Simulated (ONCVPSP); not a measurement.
**Be, ONCV: a sweep of the qcut of the d channel**

Aim: generate and test one potential in full, then change the qcut of the d channel and see what happens to hardness, ghosts and transferability.

Method: ONCVPSP 4.0.1, PBE, scalar-relativistic.

## (1) Settings

The settings as typed:

| Quantity | Value |
| --- | --- |
| element | beryllium (Be, Z = 4) |
| type | optimised norm-conserving Vanderbilt (ONCV) |
| frozen core | [He] |
| valence charge | 2 |
| reference configuration | 2s2 |
| partial waves | 2s: rc 1.95 bohr, ncon 4, nbas 7, qcut 3.5 1/bohr, 3 projectors, debl 2.1 Ha; p scattering state at 0.23 Ha: rc 1.60 bohr, ncon 3, nbas 6, qcut 5.9 1/bohr, 3 projectors, debl 2.4 Ha; d scattering state at 0.25 Ha: rc 1.65 bohr, ncon 3, nbas 6, qcut 4.3 1/bohr, 2 projectors, debl 1.7 Ha |
| local potential | polynomial inside 1.00 bohr (lpopt 5, dvloc0 0 Ha) |
| core correction | Teter function, parameters optimised by the program |

The outer shells as boxes (Hund's rule for the drawing; the calculation is spin-unpolarised):

```
[He] core
2s [↑↓]
```

The nodes and maxima of the atom's own shells, from an earlier all-electron run, set the scale for the radii.

All-electron outer shells of the reference configuration (PBE, scalar-relativistic, ld1.x):

```csv
shell,level (eV),outermost node (bohr),outermost maximum (bohr)
1s,-106.21,–,0.27
2s,-5.61,0.59,2.04
2p,-2.02,–,2.28
```

## (2) Generation of the first potential

The input, Be.dat:

```
# ATOM AND REFERENCE CONFIGURATION
# atsym  z   nc   nv     iexc    psfile
  Be 4.00    1    1        4      upf
#
#   n    l    f
    1    0    2.00
    2    0    2.00
#
# PSEUDOPOTENTIAL AND OPTIMIZATION
# lmax
    2
#
#   l,   rc,      ep,       ncon, nbas, qcut
    0    1.95    0.00    4    7    3.50
    1    1.60    0.23    3    6    5.90
    2    1.65    0.25    3    6    4.30
#
# LOCAL POTENTIAL
# lloc, lpopt,  rc(5),   dvloc0
    4    5    1.00    0.00
#
# VANDERBILT-KLEINMAN-BYLANDER PROJECTORs
# l, nproj, debl
    0    3    2.10
    1    3    2.40
    2    2    1.70
#
# MODEL CORE CHARGE
# icmod, fcfact, rcfact
    4    0.65    0.00
#
# LOG DERIVATIVE ANALYSIS
# epsh1, epsh2, depsh
   -2.00    5.00    0.02
#
# OUTPUT GRID
# rlmax, drl
    6.00    0.01
#
# TEST CONFIGURATIONS
# ncnf
    4
# nvcnf
#   n    l    f
    1
    2    0    1.00
#
    1
    2    0    1.50
#
    2
    2    0    1.00
    2    1    1.00
#
    2
    2    0    0.00
    2    1    1.00
#
```

Run with:

```sh
$ oncvpsp.x < Be.dat > Be.out
```

What the program wrote to Be.out (without the consistency checks and plot data):

```text
ONCVPSP  (Optimized Norm-Conservinng Vanderbilt PSeudopotential)
scalar-relativistic version 4.0.1

#   n    l    f        energy (Ha)
    1    0    2.00    -3.9032592E+00
    2    0    2.00    -2.0615309E-01

Reference configufation results
  iterations    23
  all-electron total energy (Ha)   -1.46328711D+01

Begin loop to  construct optimized pseudo wave functions
and semi-local pseudopoentials for all angular momenta

   Wellstate for l =  0  n =  4
     eigenvalue =   1.8938
     asymptotic potential =   2.3938
     half-point radius =  4.0284

   Wellstate for l =  0  n =  5
     eigenvalue =   3.9938
     asymptotic potential =   4.4938
     half-point radius =  3.7264

Calculating optimized projector #   1

 for l=   0

    Fraction of norm inside rc  0.317894
    Optimizing pswf for qcut=   3.51 a_B^-1,  ecut=   6.14 Ha
    Residual kinetic energy error=  4.52D-04 Ha

    Energy error per electron        Cutoff
         Ha          eV             Ha
         0.01000     0.27211        2.39
         0.00100     0.02721        5.28
         0.00010     0.00272       14.64
         0.00001     0.00027       29.71

Calculating optimized projector #   2

 for l=   0

    Fraction of norm inside rc  0.137402
    Optimizing pswf for qcut=   3.51 a_B^-1,  ecut=   6.14 Ha
    Residual kinetic energy error=  7.95D-03 Ha

    Energy error per electron        Cutoff
         Ha          eV             Ha
         0.01000     0.27211        5.92
         0.00100     0.02721        9.74
         0.00010     0.00272       31.05
         0.00001     0.00027       39.63

Calculating optimized projector #   3

 for l=   0

    Fraction of norm inside rc  0.137118
    Optimizing pswf for qcut=   3.51 a_B^-1,  ecut=   6.14 Ha
    Residual kinetic energy error=  1.12D-01 Ha

    Energy error per electron        Cutoff
         Ha          eV             Ha
         0.01000     0.27211        9.22
         0.00100     0.02721       19.57
         0.00010     0.00272       50.10
         0.00001     0.00027       62.17

WARNING wellstate: moderately localized bound state found for n= 2 l=  1
WARNING scattering state with energy  0.05000000
WARNING will be used for the first projector

   Wellstate for l =  1  n =  2
     eigenvalue =   0.0500
     asymptotic potential =   0.5500
     half-point radius =  3.0961

   Wellstate for l =  1  n =  4
     eigenvalue =   2.4500
     asymptotic potential =   2.9500
     half-point radius =  3.4103

   Wellstate for l =  1  n =  5
     eigenvalue =   4.8500
     asymptotic potential =   5.3500
     half-point radius =  3.2052

Calculating optimized projector #   1

 for l=   1

    Fraction of norm inside rc  0.335784
    Optimizing pswf for qcut=   5.91 a_B^-1,  ecut=  17.47 Ha
    Residual kinetic energy error=  3.29D-05 Ha

    Energy error per electron        Cutoff
         Ha          eV             Ha
         0.01000     0.27211        7.28
         0.00100     0.02721       11.87
         0.00010     0.00272       15.64
         0.00001     0.00027       36.95

Calculating optimized projector #   2

 for l=   1

    Fraction of norm inside rc  0.139795
    Optimizing pswf for qcut=   5.91 a_B^-1,  ecut=  17.47 Ha
    Residual kinetic energy error=  6.90D-04 Ha

    Energy error per electron        Cutoff
         Ha          eV             Ha
         0.01000     0.27211       12.05
         0.00100     0.02721       16.75
         0.00010     0.00272       31.41
         0.00001     0.00027       58.10

Calculating optimized projector #   3

 for l=   1

    Fraction of norm inside rc  0.126739
    Optimizing pswf for qcut=   5.91 a_B^-1,  ecut=  17.47 Ha
    Residual kinetic energy error=  4.73D-03 Ha

    Energy error per electron        Cutoff
         Ha          eV             Ha
         0.01000     0.27211       15.30
         0.00100     0.02721       20.91
         0.00010     0.00272       36.56
         0.00001     0.00027       63.55

   Wellstate for l =  2  n =  3
     eigenvalue =   0.2500
     asymptotic potential =   0.7500
     half-point radius =  6.9842

   Wellstate for l =  2  n =  4
     eigenvalue =   1.9500
     asymptotic potential =   2.4500
     half-point radius =  3.4557

Calculating optimized projector #   1

 for l=   2

    Fraction of norm inside rc  0.012518
    Optimizing pswf for qcut=   4.30 a_B^-1,  ecut=   9.23 Ha
    Residual kinetic energy error=  1.17D-05 Ha

    Energy error per electron        Cutoff
         Ha          eV             Ha
         0.01000     0.27211        1.25
         0.00100     0.02721        2.74
         0.00010     0.00272        5.56
         0.00001     0.00027        9.57

Calculating optimized projector #   2

 for l=   2

    Fraction of norm inside rc  0.188701
    Optimizing pswf for qcut=   4.30 a_B^-1,  ecut=   9.23 Ha
    Residual kinetic energy error=  1.48D-03 Ha

    Energy error per electron        Cutoff
         Ha          eV             Ha
         0.01000     0.27211        5.49
         0.00100     0.02721       10.21
         0.00010     0.00272       14.67
         0.00001     0.00027       31.98

Construct Vanderbilt / Kleinmman-Bylander projectors

B matrix Hermiticity error, ll=   0
   1   2   -4.5818E-05
   1   3    4.2989E-05
   2   3    6.1330E-05

  Orthonormal projector coefficients  4.3403E+00  1.6911E+00  3.3266E-01

B matrix Hermiticity error, ll=   1
   1   2   -5.2246E-05
   1   3    2.0003E-05
   2   3    6.6768E-05

  Orthonormal projector coefficients -3.8842E+00 -1.9641E+00 -5.5308E-01

B matrix Hermiticity error, ll=   2
   1   2    7.6867E-06

  Orthonormal projector coefficients -2.2750E+00 -3.6964E-01

Model core correction analysis
  based on d2Exc/dn_idn_j

d2excae - all-electron derivatives

   -4.636364D-02

d2excps - pseudofunction derivatives with no core correction

   -4.798286D-02

rms 2nd derivative error    1.619219E-03

rmatch, rhocmatch    1.0271    0.2594

Coarse scan for minimum error
  matrix elements: rms 2nd-derivative errors (mHa)
  column index : amplitude prefactor to rhocmatch
  row index : scale prefactor to rmatch

         1.500  2.000  2.500  3.000  3.500  4.000  4.500  5.000  5.500  6.000

  1.0    1.505  1.591  1.660  1.709  1.737  1.750  1.750  1.740  1.722  1.698
  1.1    1.339  1.410  1.484  1.548  1.597  1.634  1.659  1.673  1.678  1.675
  1.2    1.136  1.175  1.238  1.304  1.365  1.417  1.461  1.496  1.522  1.540
  1.3    0.902  0.899  0.938  0.996  1.059  1.120  1.175  1.224  1.264  1.297
  1.4    0.643  0.590  0.600  0.641  0.696  0.755  0.811  0.862  0.905  0.940
  1.5    0.361  0.255  0.227  0.242  0.278  0.320  0.362  0.399  0.428  0.448
  1.6    0.057  0.108  0.183  0.208  0.208  0.200  0.191  0.187  0.191  0.204
  1.7    0.273  0.508  0.643  0.724  0.779  0.823  0.867  0.914  0.969  1.032
  1.8    0.637  0.953  1.165  1.321  1.448  1.563  1.676  1.791  1.911  2.037
  1.9    1.042  1.455  1.761  2.007  2.223  2.425  2.621  2.815  3.012  3.210

Nelder-Mead iteration
 converged in  20 steps
amplitude prefactor, scale prefactor
    1.5000    1.6180

Optimized Teter model core charge

d2excps - pseudofunction derivatives with core correction

   -4.636360D-02

rms 2nd derivative error    4.032284E-08

Pseudoatom total energy   -1.004950

Diagnostic tests using Vanderbilt-Kleinman-Bylander pseudopotentials
  1 or more projectors used as specified by nproj input data

   l    rcore       rmatch      e in        delta e   norm test  slope test

   0   1.9597466   2.0192487  -0.2061531  -0.0000006   1.0000135   0.9999134
   0   1.9597466   2.0192487   1.8938469   0.0000058   1.0000941   1.0000941
   0   1.9597466   2.0192487   3.9938469   0.0000656   1.0001609   1.0001609

   1   1.6086685   1.6575111   0.0500000  -0.0000365   1.0000288   1.0000288
   1   1.6086685   1.6575111   2.4500000  -0.0000074   1.0001126   1.0001126
   1   1.6086685   1.6575111   4.8500000  -0.0000080   1.0001941   1.0001941

   2   1.6575111   1.7078368   0.2500000  -0.0000469   1.0000285   1.0000285
   2   1.6575111   1.7078368   1.9500000  -0.0000233   1.0000707   1.0000707

 Testing for bound ghosts
   n   l    E NL Schr. Eq   E Basis Diag.   E Cutoff

   1   0       -0.206154       -0.195979     67.83

   2   1       -0.074176       -0.016202     85.22

 Testing for highly-localized positive-energy ghosts
       l    <radius>/rc     E Basis Diag.   E Cutoff

Test configuration 0

   n   l     f        eae           eps        diff
   1   0  2.0000   -3.90325919
   2   0  2.0000   -0.20615309   -0.20615367   -5.80D-07

    Total energies and differences
      AE_ref= -1.46328711D+01  AE_tst= -1.46328711D+01  dif=  0.00D+00
      PS_ref= -1.00494985D+00  PS_tst= -1.00494985D+00  dif=  8.88D-16
      PSP excitation error= -8.88D-16

Test configuration 1

   n   l     f        eae           eps        diff
   1   0  2.0000   -4.32864212
   2   0  1.0000   -0.50348368   -0.50308220    4.01D-04

    Total energies and differences
      AE_ref= -1.46328711D+01  AE_tst= -1.42818952D+01  dif=  3.51D-01
      PS_ref= -1.00494985D+00  PS_tst= -6.54067520D-01  dif=  3.51D-01
      PSP excitation error=  9.36D-05

Test configuration 2

   n   l     f        eae           eps        diff
   1   0  2.0000   -4.10095771
   2   0  1.5000   -0.34904321   -0.34899081    5.24D-05

    Total energies and differences
      AE_ref= -1.46328711D+01  AE_tst= -1.44946650D+01  dif=  1.38D-01
      PS_ref= -1.00494985D+00  PS_tst= -8.66751512D-01  dif=  1.38D-01
      PSP excitation error=  7.77D-06

Test configuration 3

   n   l     f        eae           eps        diff
   1   0  2.0000   -3.95544474
   2   0  1.0000   -0.22655532   -0.22661528   -6.00D-05
   2   1  1.0000   -0.09315356   -0.09330946   -1.56D-04

    Total energies and differences
      AE_ref= -1.46328711D+01  AE_tst= -1.45001177D+01  dif=  1.33D-01
      PS_ref= -1.00494985D+00  PS_tst= -8.72230312D-01  dif=  1.33D-01
      PSP excitation error=  3.39D-05

Test configuration 4

   n   l     f        eae           eps        diff
   1   0  2.0000   -4.34770286
   2   1  1.0000   -0.36215739   -0.36238310   -2.26D-04

    Total energies and differences
      AE_ref= -1.46328711D+01  AE_tst= -1.41382289D+01  dif=  4.95D-01
      PS_ref= -1.00494985D+00  PS_tst= -5.10240434D-01  dif=  4.95D-01
      PSP excitation error= -6.71D-05
```

Run time: 2.8 s. Hardware: 1 thread, shared host.

The projector energies used in the p channel were 0.050, 2.450, 4.850 Ha; the program set a typed value aside.

All-electron and pseudo partial waves u(r) = r·R(r), from the program's wave files:

```
r (bohr)    2s AE   2s PS
   0.098  -0.1937  0.0252
   0.195  -0.2517  0.0513
   0.292  -0.2345  0.0797
   0.390  -0.1755  0.1110
   0.488  -0.0955  0.1450
   0.585  -0.0082  0.1810
   0.682   0.0798  0.2190
   0.780   0.1651  0.2593
   0.878   0.2440  0.3013
   0.975   0.3146  0.3443
   1.072   0.3772  0.3885
   1.170   0.4329  0.4332
   1.268   0.4814  0.4765
   1.365   0.5222  0.5163
   1.463   0.5562  0.5517
   1.560   0.5833  0.5807
   1.658   0.6044  0.6034
   1.755   0.6198  0.6195
   1.852   0.6300  0.6300
   1.950   0.6358  0.6358
   2.047   0.6375  0.6375
   2.145   0.6356  0.6355
   2.242   0.6305  0.6305
   2.340   0.6228  0.6227
   2.438   0.6127  0.6126
   2.535   0.6007  0.6007
```

Densities times 4π (e/bohr³); a dash where the program caps the true core:

| r (bohr) | pseudo valence | true core | model core |
| --- | --- | --- | --- |
| 0.098 | 0.1321 | – | 0.3848 |
| 0.292 | 0.1489 | – | 0.3528 |
| 0.488 | 0.1764 | – | 0.2956 |
| 0.682 | 0.2062 | – | 0.2264 |
| 0.878 | 0.2355 | 0.71 | 0.1569 |
| 1.072 | 0.2626 | 0.1921 | 0.09831 |
| 1.268 | 0.2825 | 0.05276 | 0.05457 |
| 1.463 | 0.2844 | 0.01495 | 0.02657 |
| 1.658 | 0.2649 | 0.004312 | 0.01103 |
| 1.852 | 0.2314 | 0.001264 | 0.003738 |
| 2.047 | 0.194 | 0.0003726 | 0.0009337 |
| 2.242 | 0.1582 | 0.0001108 | 0.0001351 |
| 2.438 | 0.1263 | 3.299e-05 | 2.597e-06 |

(Part 1 of 3 ends here.)
